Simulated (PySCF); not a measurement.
# ThN: from the state search to spectroscopic constants

An exercise on one series of results from a longer session: the logs are not shown, and one member is left open.

Computed with PySCF 2.14.0. Level: Th ANO-RCC-VDZP, N ANO-RCC-VDZP, spin-free X2C with a Gaussian nucleus.

1 further run of the same task is left out (it didn't finish).

The first run:

Settings of the job:

```json
{"atoms": "Th, N", "charge": "0", "basis": "Th ANO-RCC-VDZP, N ANO-RCC-VDZP", "Hamiltonian": "spin-free X2C with a Gaussian nucleus", "basis functions": "98", "electrons treated": "97", "masses in u": "232.0380, 14.0031", "levels": "PBE0, PBE, r²SCAN, r²SCAN0, M06-2X, CCSD, CCSD(T)", "grid": "80 radial by 434 angular points", "occupations": "held fixed by the projection of orbital angular momentum", "dissociation limit": "Th + N, each in its ground configuration"}
```

On the command line:

```sh
$ OMP_NUM_THREADS=2 python dia.py task.json out
```

Among the steps run: The job; The PBE0 curve of the state that the search chose; PBE (GGA); r²SCAN (meta-GGA); r²SCAN0; M06-2X; Adding correlation.

One of the session's tables, all rows but one given; the rest of the session is left out.

Differences from CCSD(T) in the same basis:

```
    level  Re (mÅ)  ωe (%)
ROHF-CCSD      -19    +6.5
      PBE        ?       ?
   r²SCAN       -9    +3.0
     PBE0      -25    +7.1
  r²SCAN0      -28    +8.1
   M06-2X      -24   +10.4
```

Estimate the missing values for PBE.

The run gave: Re (mÅ): 0; ωe (%): +0.4. In the column «Re (mÅ)» it is the highest.
